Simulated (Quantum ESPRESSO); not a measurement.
A run of Quantum ESPRESSO 7.5 is set up as follows.

Contents of pw.in:

```
&CONTROL
  calculation = 'relax'
  prefix = 'pwscf'
  outdir = './tmp'
  pseudo_dir = './pseudo'
  tprnfor = .true.
  disk_io = 'low'
  nstep = 50
  forc_conv_thr = 0.002
  etot_conv_thr = 0.0001
  tefield = .true.
  dipfield = .true.
  max_seconds = 3386
/
&SYSTEM
  ibrav = 0
  nat = 14
  ntyp = 2
  ecutwfc = 40
  ecutrho = 200
  nbnd = 90
  occupations = 'smearing'
  smearing = 'mv'
  degauss = 0.00999582
  vdw_corr = 'grimme-d3'
  dftd3_version = 4
  edir = 3
  emaxpos = 0.9996
  eopreg = 0.042
  eamp = 0
/
&ELECTRONS
  conv_thr = 2.8d-07
  electron_maxstep = 150
  mixing_beta = 0.3
  mixing_mode = 'local-TF'
  tqr = .true.
/
&IONS
  upscale = 10
  ion_dynamics = 'bfgs'
/
ATOMIC_SPECIES
N     14.0070 n_pbesol_v1.2.uspp.F.UPF
Au9  196.9666 au_pbesol_v1.uspp.F.UPF
CELL_PARAMETERS angstrom
   5.7855476837    0.0000000000    0.0000000000
  -2.8927738418    5.0104312689    0.0000000000
   0.0000000000    0.0000000000   23.8238799025
ATOMIC_POSITIONS crystal
Au9    0.3333333333    0.1666666667    0.3357975289  0 0 0
Au9    0.3333333333    0.6666666667    0.3357975289  0 0 0
Au9    0.8333333333    0.1666666667    0.3357975289  0 0 0
Au9    0.8333333333    0.6666666667    0.3357975289  0 0 0
Au9    0.6666666667    0.3333333333    0.4349392288  0 0 0
Au9    0.6666666667    0.8333333333    0.4349392288  0 0 0
Au9    0.1666666667    0.3333333333    0.4349392288  0 0 0
Au9    0.1666666667    0.8333333333    0.4349392288  0 0 0
Au9    0.0000000000    0.5000000000    0.5340809287  0 0 0
Au9    0.0000000000    0.0000000000    0.5340809287  0 0 0
Au9    0.5000000000    0.5000000000    0.5340809287  0 0 0
Au9    0.5000000000    0.0000000000    0.5340809287  0 0 0
N      0.5000000000    0.0000000000    0.6591655082
N      0.5000000000    0.0000000000    0.7053376684
K_POINTS automatic
3 3 1 0 0 0
```

Potentials or basis: GBRV 1.5 PBEsol.

The run is started by

```console
$ OMP_NUM_THREADS=1 mpirun -n 4 pw.x -in pw.in > pw.out
```

(1) Estimate the band gap on the k mesh.

(2) Estimate the energy gained by relaxing.

(3) Predict the dipole across the slab.

## Answers

(1) none (metal or under the smearing width).

(2) 0.2 meV/atom.

(3) 0.25 D.

Caveat: the k mesh is coarse (spacing up to 0.42 Å⁻¹), so the values aren't converged; real space augmentation costs some meV and hundredths of eV per Å.

The PBEsol+D3(BJ) relaxation behind this (14 atoms in its input) took 10 min of wall time on 4 MPI ranks of Intel Xeon Platinum 8259CL (Skylake/Cascade Lake). The host was shared, so the time is rough.
